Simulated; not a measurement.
# BTe: a trial structure relaxed

Where does BTe go from the start given, random cell with space group I4_1md (No. 109)?

Program: an electronic-structure code. Level of theory: DFT PBE, scalar-relativistic, plane waves, PAW. These are calculated values, not measurements.

### Step 1. The structure to begin with

Symmetry: I4_1md, No. 109, tetragonal system. The conventional cell has a = 6.034 Å, b = 6.034 Å, c = 4.780 Å, α = 90.00°, β = 90.00°, γ = 90.00°. B (site symmetry 2mm) is surrounded by 1 Te at 1.83 Å. Around Te (site symmetry 2mm) lie 1 B at 1.83 Å.

Structure file:

```cif
data_structure
_symmetry_space_group_name_H-M 'P 1'
_symmetry_Int_Tables_number 1
_cell_length_a 4.8908
_cell_length_b 4.8908
_cell_length_c 4.8908
_cell_angle_alpha 103.817
_cell_angle_beta 103.817
_cell_angle_gamma 121.491
_cell_volume 87.03
loop_
_atom_site_label
_atom_site_type_symbol
_atom_site_fract_x
_atom_site_fract_y
_atom_site_fract_z
_atom_site_occupancy
B1 B 0.04359 0.04359 0.00000 1
B2 B 0.79359 0.29359 0.50000 1
Te1 Te 0.17706 0.67706 0.50000 1
Te2 Te 0.42706 0.42706 0.00000 1
```

### Step 2. Coarse relaxation

File input.yaml:

```yaml
crystal:
  lattice:
    - [-3.0172163739, 3.0172163739, 2.3900777999]
    - [3.0172163739, -3.0172163739, 2.3900777999]
    - [3.0172163739, 3.0172163739, -2.3900777999]
  atoms:
    - { symbol: B, position: [0.0435893884, 0.0435893884, 0.0] }
    - { symbol: B, position: [0.7935893884, 0.2935893884, 0.5] }
    - { symbol: Te, position: [0.1770649063, 0.6770649063, 0.5] }
    - { symbol: Te, position: [0.4270649063, 0.4270649063, 0.0] }
basis:
  ecutwfc: 420
kpoints:
  mp_grid: { grid: [4, 4, 4] }
hamiltonian:
  xc: pbe
scf:
  occupations: { method: gaussian, width: 0.1 }
  lower_state_search: "off"
output:
  forces: true
  stress: true
  eigenvalues: true
relax:
  adjacent_minimum: "off"
  f_tol: 0.04
  max_steps: 70
  cell: { stress_tol: 0.4 }
```

The run is started by

```console
dft run input.yaml --threads 1 --pin off --max-ram 2560MiB --backend cpu --events-out ev --progress --plain --runs-dir out
```

The program printed:

```text
Warning: RAYON_NUM_THREADS=1 ignored (pool sized by the plan → 1); use --threads N
Engine: dft, aarch64-unknown-linux-gnu
Pseudopotentials: kind: paw
Pseudopotential: B, paw, valence charge 3, recommended cutoff 420 eV (normal), B.paw
Pseudopotential: Te, paw, valence charge 16, recommended cutoff 420 eV (normal), Te.paw
Functional definition: PBE
  parameter kappa = 0.804
  parameter beta = 0.06672455060314922
  exchange = pbe_x(kappa = kappa, mu = beta*pi^2/3)
  correlation = pbe_c(beta = beta)
Crystal: 4 atoms, lattice volume = 87.033 Å³
Basis set: ecut = 420 eV, 1679 PW (Γ), exchange–correlation on 72×72×72 points (8 copies of the dense FFT grid, shifted against one another)
Bands: 23, of which v1, the nominal top of the filled ones, is band 19 counted from 1 (18 counted from 0)
Symmetry: 8 space group operations
Space group: I41md (ITA 109), of the structure as read, at distance tolerance 4.4e-5 Å
k-points: 13 of 64 (time reversal used)
Non-local potential: B, projectors of the file, l = 0: 2, l = 1: 2, l = 2: 1
Non-local potential: Te, projectors of the file, l = 0: 2, l = 1: 2, l = 2: 2, l = 3: 2
PAW form: soft (Blöchl's): semilocal exchange-correlation on the pseudo side does not see the compensation charge
PAW one-centre angular grid: B, 110 points (default); XC on 64 Gauss nodes
PAW one-centre angular grid: Te, 590 points (default); XC on 64 Gauss nodes
Initial density: superposition of atomic densities (neutral atoms: chi_scale 0, normalization atom), corrected by the library's trained network
Initial wavefunctions: pseudopotential atomic-orbital guess
Functional: x = pbe(κ = 0.804, μ = 0.2195149727645171), c = pbe(β = 0.06672455060314922)
SCF iter   1: F=—  HF=-14262.157428 eV  |F-HF|=—  |Δ(HF+E_count)|=         —  Δρ=4.07e-3  dr2=1.58e-2  ethr=1.77e-3  ⟨swp⟩=7.0  Hψ=1526  notcnv=0
preconditioner: auto → none  [insulator: Δε(μ)=0.379 eV  Ē_g=7.356 eV  σ=0.100 eV  W_gap=0.59  n_scr=16 (ndim 8)  ℏωp=16.9 eV  f_vac=0.000  D(μ)=4.74/eV (n_scr^D=46)  ε∞_Penn≈6.3]
SCF iter   2: F=—  HF=-14262.156621 eV  |F-HF|=—  |Δ(HF+E_count)|=   8.07e-4  Δρ=1.48e-3  dr2=1.36e-3  ethr=4.17e-5  ⟨swp⟩=2.5  Hψ=612  notcnv=0
SCF iter   3: F=—  HF=-14262.157673 eV  |F-HF|=—  |Δ(HF+E_count)|=   1.05e-3  Δρ=4.61e-4  dr2=1.15e-4  ethr=3.59e-6  ⟨swp⟩=2.4  Hψ=438  notcnv=0
SCF iter   4: F=—  HF=-14262.157846 eV  |F-HF|=—  |Δ(HF+E_count)|=   1.73e-4  Δρ=1.10e-4  dr2=1.08e-5  ethr=3.04e-7  ⟨swp⟩=2.5  Hψ=539  notcnv=0
SCF iter   5: F=—  HF=-14262.157858 eV  |F-HF|=—  |Δ(HF+E_count)|=   1.24e-5  Δρ=3.35e-5  dr2=8.15e-7  ethr=2.84e-8  ⟨swp⟩=2.0  Hψ=539  notcnv=0
SCF iter   6: F=-14262.157859 eV  HF=-14262.157859 eV  |F-HF|=3.17e-8  |Δ(HF+E_count)|=   5.44e-7  Δρ=7.45e-6  dr2=2.21e-8  ethr=2.63e-10  ⟨swp⟩=8.2  Hψ=1396  notcnv=0
SCF 1 converged in 6 iterations: F = -14262.157859 eV  dr2 = 2.21e-8
relax step   1: F+E_penalty+E_count = -14262.15785863 eV  Δ(F+E_penalty+E_count) = +0.000e0 eV  max|allowed force component| = 7.568e0 eV/Å  Δτ_max = 0.0000 Å  P = +19.034 GPa  Ω = 87.033 Å³  (6 SCF iters, dr2 threshold 1.00e-7 eV, accepted)
Crystal: 4 atoms, lattice volume = 96.092 Å³
Basis set: ecut = 420 eV, 1881 PW (Γ), exchange–correlation on 72×72×72 points (8 copies of the dense FFT grid, shifted against one another)
Initial density: handed on by an earlier stage of this run
Initial wavefunctions: those handed on with the density
iter 1 solved again at ethr=1.92e-3 eV; its pass at ethr=3.10e-3 eV (dr2=7.29e-1 eV) is discarded
SCF iter   1: F=—  HF=-14264.188469 eV  |F-HF|=—  |Δ(HF+E_count)|=         —  Δρ=1.98e-2  dr2=7.41e-1  ethr=1.92e-3  ⟨swp⟩=1.0  Hψ=2025  notcnv=0
preconditioner: auto → Kerker (q_TF=auto, 2.337 Å⁻¹)  [metal: Δε(μ)=0.078 eV  Ē_g=6.953 eV  σ=0.100 eV  W_gap=0.37  n_scr=16 (ndim 8)  ℏωp=16.1 eV  f_vac=0.000  D(μ)=3.02/eV (n_scr^D=16)]
SCF iter   2: F=—  HF=-14264.026628 eV  |F-HF|=—  |Δ(HF+E_count)|=   1.62e-1  Δρ=8.96e-3  dr2=1.34e-1  ethr=1.92e-3  ⟨swp⟩=2.1  Hψ=385  notcnv=0
preconditioner: auto → none  [insulator: Δε(μ)=0.158 eV  Ē_g=6.884 eV  σ=0.100 eV  W_gap=0.72  n_scr=16 (ndim 8)  ℏωp=16.1 eV  f_vac=0.000  D(μ)=2.48/eV (n_scr^D=16)  ε∞_Penn≈6.4]
SCF iter   3: F=—  HF=-14263.992815 eV  |F-HF|=—  |Δ(HF+E_count)|=   3.38e-2  Δρ=1.67e-3  dr2=3.10e-3  ethr=3.53e-4  ⟨swp⟩=2.1  Hψ=466  notcnv=0
SCF iter   4: F=—  HF=-14263.992564 eV  |F-HF|=—  |Δ(HF+E_count)|=   2.50e-4  Δρ=6.52e-4  dr2=4.78e-4  ethr=8.16e-6  ⟨swp⟩=2.0  Hψ=567  notcnv=0
SCF iter   5: F=—  HF=-14263.992525 eV  |F-HF|=—  |Δ(HF+E_count)|=   3.87e-5  Δρ=1.84e-4  dr2=2.93e-5  ethr=1.26e-6  ⟨swp⟩=2.0  Hψ=542  notcnv=0
SCF iter   6: F=—  HF=-14263.992544 eV  |F-HF|=—  |Δ(HF+E_count)|=   1.88e-5  Δρ=3.00e-5  dr2=7.92e-7  ethr=7.71e-8  ⟨swp⟩=3.0  Hψ=550  notcnv=0
SCF iter   7: F=-14263.992545 eV  HF=-14263.992545 eV  |F-HF|=1.77e-8  |Δ(HF+E_count)|=   5.57e-7  Δρ=4.91e-6  dr2=1.43e-8  ethr=1.05e-9  ⟨swp⟩=7.4  Hψ=1404  notcnv=0
SCF 2 converged in 7 iterations: F = -14263.992545 eV  dr2 = 1.43e-8
relax step   2: F+E_penalty+E_count = -14263.99254479 eV  Δ(F+E_penalty+E_count) = -1.835e0 eV  max|allowed force component| = 2.486e0 eV/Å  Δτ_max = 0.0928 Å  P = +3.985 GPa  Ω = 96.092 Å³  energy of the carried Pulay correction = -3.542e-3 eV  (7 SCF iters, dr2 threshold 4.00e-7 eV, accepted)
Crystal: 4 atoms, lattice volume = 87.603 Å³
Basis set: ecut = 420 eV, 1681 PW (Γ), exchange–correlation on 72×72×72 points (8 copies of the dense FFT grid, shifted against one another)
iter 1 solved again at ethr=6.42e-5 eV; its pass at ethr=3.10e-3 eV (dr2=2.44e-2 eV) is discarded
SCF iter   1: F=—  HF=-14264.518197 eV  |F-HF|=—  |Δ(HF+E_count)|=         —  Δρ=5.86e-3  dr2=2.58e-2  ethr=6.42e-5  ⟨swp⟩=2.0  Hψ=1841  notcnv=0
preconditioner: auto → none  [insulator: Δε(μ)=0.202 eV  Ē_g=7.080 eV  σ=0.100 eV  W_gap=0.85  n_scr=16 (ndim 8)  ℏωp=16.8 eV  f_vac=0.000  D(μ)=0.58/eV (n_scr^D=0)  ε∞_Penn≈6.7]
SCF iter   2: F=—  HF=-14264.512604 eV  |F-HF|=—  |Δ(HF+E_count)|=   5.59e-3  Δρ=2.62e-3  dr2=3.44e-3  ethr=6.42e-5  ⟨swp⟩=2.1  Hψ=414  notcnv=0
SCF iter   3: F=—  HF=-14264.512621 eV  |F-HF|=—  |Δ(HF+E_count)|=   1.70e-5  Δρ=7.00e-4  dr2=3.63e-4  ethr=9.06e-6  ⟨swp⟩=2.5  Hψ=474  notcnv=0
SCF iter   4: F=—  HF=-14264.512586 eV  |F-HF|=—  |Δ(HF+E_count)|=   3.49e-5  Δρ=1.82e-4  dr2=1.31e-5  ethr=9.55e-7  ⟨swp⟩=2.2  Hψ=543  notcnv=0
iter 5 did not close the SCF: its close was put off for the readings that it lacked (scf_convergence_deferred on its scf_iter line)
SCF iter   5: F=-14264.512592 eV  HF=-14264.512592 eV  |F-HF|=7.28e-8  |Δ(HF+E_count)|=   5.54e-6  Δρ=2.13e-5  dr2=2.20e-7  ethr=3.46e-8  ⟨swp⟩=2.1  Hψ=394  notcnv=0
SCF iter   6: F=-14264.512592 eV  HF=-14264.512592 eV  |F-HF|=9.04e-10  |Δ(HF+E_count)|=   1.24e-7  Δρ=3.85e-6  dr2=1.05e-8  ethr=5.78e-10  ⟨swp⟩=4.1  Hψ=1305  notcnv=0
SCF 3 converged in 6 iterations: F = -14264.512592 eV  dr2 = 1.05e-8
relax step   3: F+E_penalty+E_count = -14264.51259183 eV  Δ(F+E_penalty+E_count) = -5.200e-1 eV  max|allowed force component| = 1.375e0 eV/Å  Δτ_max = 0.0543 Å  P = +1.592 GPa  Ω = 87.603 Å³  energy of the carried Pulay correction = -2.336e-4 eV  (6 SCF iters, dr2 threshold 4.00e-7 eV, accepted)
[... 11 lines left out ...]
relax step   4: F+E_penalty+E_count = -14264.69648949 eV  Δ(F+E_penalty+E_count) = -1.839e-1 eV  max|allowed force component| = 3.893e-1 eV/Å  Δτ_max = 0.0993 Å  P = +6.086 GPa  Ω = 76.781 Å³  energy of the carried Pulay correction = +4.481e-3 eV  (6 SCF iters, dr2 threshold 4.00e-7 eV, accepted)
[... 12 lines left out ...]
relax step   5: F+E_penalty+E_count = -14264.78560853 eV  Δ(F+E_penalty+E_count) = -8.912e-2 eV  max|allowed force component| = 3.908e-1 eV/Å  Δτ_max = 0.0079 Å  P = +1.652 GPa  Ω = 82.941 Å³  energy of the carried Pulay correction = +1.724e-3 eV  (6 SCF iters, dr2 threshold 4.00e-7 eV, accepted)
[... 12 lines left out ...]
relax step   6: F+E_penalty+E_count = -14264.82166084 eV  Δ(F+E_penalty+E_count) = -3.605e-2 eV  max|allowed force component| = 1.721e-2 eV/Å  Δτ_max = 0.0373 Å  P = -0.557 GPa  Ω = 83.360 Å³  energy of the carried Pulay correction = +1.543e-3 eV  (6 SCF iters, dr2 threshold 4.00e-7 eV, accepted)
[... 10 lines left out ...]
relax step   7: F+E_penalty+E_count = -14264.82774523 eV  Δ(F+E_penalty+E_count) = -6.084e-3 eV  max|allowed force component| = 4.075e-3 eV/Å  Δτ_max = 0.0032 Å  P = +0.034 GPa  Ω = 83.497 Å³  energy of the carried Pulay correction = +1.484e-3 eV  (5 SCF iters, dr2 threshold 4.00e-7 eV, accepted)
Initial wavefunctions: pseudopotential atomic-orbital guess (no wavefunctions were taken with the density)
iter 1 solved again at ethr=1.20e-7 eV; its pass at ethr=3.10e-3 eV (dr2=4.56e-5 eV) is discarded
SCF iter   1: F=—  HF=-14264.826680 eV  |F-HF|=—  |Δ(HF+E_count)|=         —  Δρ=4.71e-5  dr2=4.16e-7  ethr=1.20e-7  ⟨swp⟩=3.3  Hψ=2257  notcnv=0
preconditioner: auto → Kerker (q_TF=auto, 2.393 Å⁻¹)  [metal: Δε(μ)=0.090 eV  Ē_g=7.233 eV  σ=0.100 eV  W_gap=0.45  n_scr=16 (ndim 8)  ℏωp=17.2 eV  f_vac=0.000  D(μ)=0.92/eV (n_scr^D=0)]
SCF iter   2: F=—  HF=-14264.826683 eV  |F-HF|=—  |Δ(HF+E_count)|=   2.55e-6  Δρ=2.56e-5  dr2=1.49e-7  ethr=1.09e-9  ⟨swp⟩=2.1  Hψ=525  notcnv=0
SCF iter   3: F=—  HF=-14264.826684 eV  |F-HF|=—  |Δ(HF+E_count)|=   5.90e-7  Δρ=5.85e-6  dr2=2.65e-8  ethr=3.93e-10  ⟨swp⟩=2.7  Hψ=504  notcnv=0
SCF iter   4: F=—  HF=-14264.826684 eV  |F-HF|=—  |Δ(HF+E_count)|=   2.50e-8  Δρ=1.65e-6  dr2=3.04e-9  ethr=6.97e-11  ⟨swp⟩=2.0  Hψ=379  notcnv=0
SCF iter   5: F=-14264.826684 eV  HF=-14264.826684 eV  |F-HF|=1.82e-12  |Δ(HF+E_count)|=   2.21e-9  Δρ=2.34e-7  dr2=3.36e-11  ethr=6.74e-12  ⟨swp⟩=4.8  Hψ=1140  notcnv=0
SCF 8 converged in 5 iterations: F = -14264.826684 eV  dr2 = 3.36e-11
relax step   8: F+E_penalty+E_count = -14264.82668354 eV  Δ(F+E_penalty+E_count) = +1.062e-3 eV  max|allowed force component| = 4.077e-3 eV/Å  Δτ_max = 0.0000 Å  P = +0.014 GPa  Ω = 83.497 Å³  stress off target by 8.87e-2 GPa  SCF on the basis re-selected at this cell (its energy is not comparable with the rows above)  (5 SCF iters)
basis re-selected at this cell: Δ(F+E_penalty+E_count) = +1.062e-3 eV, ΔP = -0.020 GPa vs the last step (what re-selecting the basis moved, of the pressure what is left beyond the Pulay correction that the steps carried, after the strain that the cell walked since its last selection, with what the two solves' SCF thresholds leave and, on support functions, any second-order correction that the steps lacked; it is no measure of the basis error at this ecutwfc). This SCF's stress stands 8.87e-2 GPa from its target on what of the cell is left free (relax.cell.stress_tol is 4.00e-1 GPa) and its largest allowed force component is 4.08e-3 eV/Å (relax.f_tol is 4.00e-2 eV/Å): within both
SCF converged after 5 iterations
Free energy (F): -14264.826684 eV
Harris-Foulkes:  -14264.826684 eV  (|F-HF|=1.82e-12)
Internal energy: -14264.822078 eV  (E = F + TS)
E sigma→0 (E₀):  -14264.824381 eV
Entropy (-TS):   -0.004605 eV (-1.151 meV/atom)
Fermi energy:    9.088404 eV
--- Per-component energies (eV) ---
  E_band       = -505.770927
  E_kinetic    = 434.018203
  E_local      = -2601.760484  (includes V_loc(G=0)·N_el)
  E_nonlocal   = -590.412826
  E_hartree    = 1645.823287
  E_xc         = -305.979000
  E_vxc        = -275.539133  (∫ρ·V_xc dr)
  E_paw        = -9480.799981  (= ΣΔE_a)
  E_vpaw       = -763.722618  (= ΣTr[D̂ρ^β])
  E_aug_tail   = -0.000358  (compensation charges beyond the density's cutoff)
  E_ewald      = -3365.710919
  E_smearing   = -0.004605  (= −TS)
  E_closure    = 0.000000  (closes the sum)
  Σ components = -14264.826684   (vs F -14264.826684, Δ=0.00e0)
--- Forces (eV/Å), atoms counted from 1 ---
  atom   1  B     -0.00000000     0.00000000     0.00407677
  atom   2  B      0.00000000     0.00000000     0.00407677
  atom   3  Te    -0.00000000    -0.00000000    -0.00407681
  atom   4  Te     0.00000000    -0.00000000    -0.00407681
  max |Σ_I F_I| component: 8.34e-8 eV/Å
--- Stress (GPa, compression-positive) ---
        0.064720      -0.000000      -0.000000
       -0.000000       0.064720      -0.000000
       -0.000000       0.000000      -0.088662
  P = ⅓ Tr σ = 0.0136 GPa (0.136 kbar)
--- Band table (eV; the first three rows and the last of 13) ---
  k-point 0: bands = ["-28.4669", "-28.4655", "-28.4517", "-28.4517", "-28.4455", "-28.4385", "-28.4385", "-28.4259", "-28.3980", "-28.3795", "-4.9285", "-0.7963", "4.2866", "4.3231", "4.6146", "4.6146", "5.2844", "5.5700", "9.1100", "9.1100", "9.6890", "9.6890", "11.0381"]
  k-point 1: bands = ["-28.4709", "-28.4689", "-28.4541", "-28.4535", "-28.4460", "-28.4376", "-28.4221", "-28.4214", "-28.4018", "-28.3853", "-4.5093", "-1.7247", "3.9060", "3.9931", "4.8829", "5.0068", "5.3686", "5.7245", "8.9546", "9.0197", "10.4392", "10.4398", "10.4962"]
  k-point 2: bands = ["-28.4727", "-28.4727", "-28.4563", "-28.4563", "-28.4393", "-28.4393", "-28.4112", "-28.4112", "-28.4011", "-28.4011", "-3.3269", "-3.3269", "3.7154", "3.7154", "4.7815", "4.7815", "6.9257", "6.9257", "7.1518", "7.1518", "11.3421", "11.3421", "11.4552"]
  k-point 12: bands = ["-28.4677", "-28.4677", "-28.4526", "-28.4526", "-28.4371", "-28.4371", "-28.4116", "-28.4116", "-28.4115", "-28.4115", "-2.9318", "-2.9318", "2.8207", "2.8207", "3.0217", "3.0217", "6.6622", "6.6622", "10.8599", "10.8599", "11.0590", "11.0590", "12.1562"]
--- Relaxed structure (7 steps of the walk, 7 accepted, 1 SCFs on fresh bases) ---
  F+E_penalty+E_count = -14264.82668354 eV   max|allowed force component| = 4.077e-3 eV/Å   (the final SCF, on the basis selected at the relaxed cell)
  cell:  # Å, volume = 83.4973 Å³
    - [-2.954789380849393, 2.954789380849393, 2.3908878678832752]
    - [2.954789380849393, -2.954789380849393, 2.3908878678832752]
    - [2.954789380849393, 2.954789380849393, -2.3908878678832752]
  atoms:
    - { symbol: B, position: [-0.014786178592463624, -0.014786178592463624, 4.0422790701005577e-32] }
    - { symbol: B, position: [0.7352138214075364, 0.2352138214075364, 0.49999999999999994] }
    - { symbol: Te, position: [0.23544047329246345, 0.7354404732924635, 0.49999999999999994] }
    - { symbol: Te, position: [0.4854404732924636, 0.4854404732924636, -3.6763066972071286e-32] }
```

Wall time 26 s (1 thread of Arm Neoverse V1, shared host); peak memory 0.32 GiB.

The steps of the relaxation:

```csv
step,energy from step 1 (eV/cell),largest force component (eV/Å),pressure (GPa),volume (Å³)
1,0.0000,7.5682,19.03,87.03
2,-1.8347,2.4860,3.99,96.09
3,-2.3547,1.3754,1.59,87.60
4,-2.5386,0.3893,6.09,76.78
5,-2.6277,0.3908,1.65,82.94
6,-2.6638,0.0172,-0.56,83.36
7,-2.6699,0.0041,0.03,83.50
8,-2.6688,0.0041,0.01,83.50
```

Step 1 is the start. Step 8 repeats the geometry before it on a plane-wave basis chosen anew for that cell, so its energy need not be comparable with the rows above.

Lengths and angles in the start's conventional setting:

|  | before | after | change |
| --- | --- | --- | --- |
| a (Å) | 6.034 | 5.910 | -2.1 % |
| b (Å) | 6.034 | 5.910 | -2.1 % |
| c (Å) | 4.780 | 4.782 | 0.0 % |
| volume (Å³/atom) | 21.76 | 20.87 | -4.1 % |
| shortest distance (Å) | 1.833 | 2.390 | +30.4 % |
| space group (0.01 Å) | I4_1md | I4_1/amd | changed |

The run keeps the 8 symmetry operations of the start, so it could not have lowered the symmetry.

### Step 3. Rough relaxation on the coarse mesh

File input.yaml:

```yaml
crystal:
  lattice:
    - [-2.9547893808, 2.9547893808, 2.3908878679]
    - [2.9547893808, -2.9547893808, 2.3908878679]
    - [2.9547893808, 2.9547893808, -2.3908878679]
  atoms:
    - { symbol: B, position: [0.0, 0.0, 0.0] }
    - { symbol: B, position: [0.75, 0.25, 0.5] }
    - { symbol: Te, position: [0.25, 0.75, 0.5] }
    - { symbol: Te, position: [0.5, 0.5, 0.0] }
basis:
  ecutwfc: 420
kpoints:
  mp_grid: { grid: [6, 6, 6] }
hamiltonian:
  xc: pbe
scf:
  occupations: { method: gaussian, width: 0.1 }
  lower_state_search: "off"
output:
  forces: true
  stress: true
  eigenvalues: true
relax:
  adjacent_minimum: "off"
  f_tol: 0.04
  max_steps: 70
  cell: { stress_tol: 0.4 }
```

The run is started by

```console
dft run input.yaml --threads 1 --pin off --max-ram 2560MiB --backend cpu --events-out ev --progress --plain --runs-dir out
```

The program printed (excerpt; [...] marks lines left out):

```text
Warning: RAYON_NUM_THREADS=1 ignored (pool sized by the plan → 1); use --threads N
[...]
Pseudopotentials: kind: paw
Pseudopotential: B, paw, valence charge 3, recommended cutoff 420 eV (normal), B.paw
Pseudopotential: Te, paw, valence charge 16, recommended cutoff 420 eV (normal), Te.paw
Functional definition: PBE
[...]
Crystal: 4 atoms, lattice volume = 83.497 Å³
Basis set: ecut = 420 eV, 1583 PW (Γ), exchange–correlation on 72×72×72 points (8 copies of the dense FFT grid, shifted against one another)
Bands: 23, of which v1, the nominal top of the filled ones, is band 19 counted from 1 (18 counted from 0)
Symmetry: 16 space group operations
Space group: I41/amd (ITA 141), of the structure as read, at distance tolerance 4.4e-5 Å
k-points: 30 of 216
[...]
SCF iter   1: F=—  HF=-14264.602660 eV  |F-HF|=—  |Δ(HF+E_count)|=         —  Δρ=3.17e-3  dr2=1.64e-2  ethr=1.77e-3  ⟨swp⟩=6.9  Hψ=3314  notcnv=0
[...]
       -0.221476       0.000000       0.000000
        0.000000      -0.221476      -0.000000
        0.000000      -0.000000      -0.332422
  P = ⅓ Tr σ = -0.2585 GPa (-2.585 kbar)
--- Band table (eV; the first three rows and the last of 30) ---
[... band rows left out ...]
[...]
--- Relaxed structure (2 steps of the walk, 2 accepted, 1 SCFs on fresh bases) ---
  F+E_penalty+E_count = -14264.59831143 eV   max|allowed force component| = 1.464e-18 eV/Å   (the final SCF, on the basis selected at the relaxed cell)
  cell:  # Å, volume = 84.6753 Å³
    - [-2.970730796256979, 2.970730796256979, 2.3986689811534787]
    - [2.970730796256979, -2.970730796256979, 2.3986689811534787]
    - [2.970730796256979, 2.970730796256979, -2.3986689811534787]
  atoms:
    - { symbol: B, position: [-1.579253423085661e-36, 4.673283098179633e-35, 2.501534805153969e-35] }
    - { symbol: B, position: [0.7500000000000001, 0.24999999999999997, 0.5000000000000001] }
    - { symbol: Te, position: [0.24999999999999997, 0.7500000000000001, 0.5000000000000001] }
    - { symbol: Te, position: [0.5, 0.5, -6.682352477759335e-35] }
```

Run time: 12 s. Hardware: 1 thread of Arm Neoverse V1, shared host; peak memory 0.37 GiB.

Relaxation path:

| step | energy from step 1 (eV/cell) | largest force component (eV/Å) | pressure (GPa) | volume (Å³) |
| --- | --- | --- | --- | --- |
| 1 | 0.0000 | 0.0000 | 0.37 | 83.50 |
| 2 | 0.0002 | 0.0000 | -0.26 | 84.68 |
| 3 | -0.0003 | 0.0000 | -0.26 | 84.68 |

Step 1 is the start. Step 3 repeats the geometry before it on a plane-wave basis chosen anew for that cell, so its energy need not be comparable with the rows above.

Lengths and angles in the start's conventional setting:

|  | before | after | change |
| --- | --- | --- | --- |
| a (Å) | 5.910 | 5.941 | +0.5 % |
| b (Å) | 5.910 | 5.941 | +0.5 % |
| c (Å) | 4.782 | 4.797 | +0.3 % |
| volume (Å³/atom) | 20.87 | 21.17 | +1.4 % |
| shortest distance (Å) | 2.391 | 2.399 | +0.3 % |
| space group (0.01 Å) | I4_1/amd | I4_1/amd | same |

The run keeps the 16 symmetry operations of the start, so it could not have lowered the symmetry.

(Continued in part 2 of 2.)
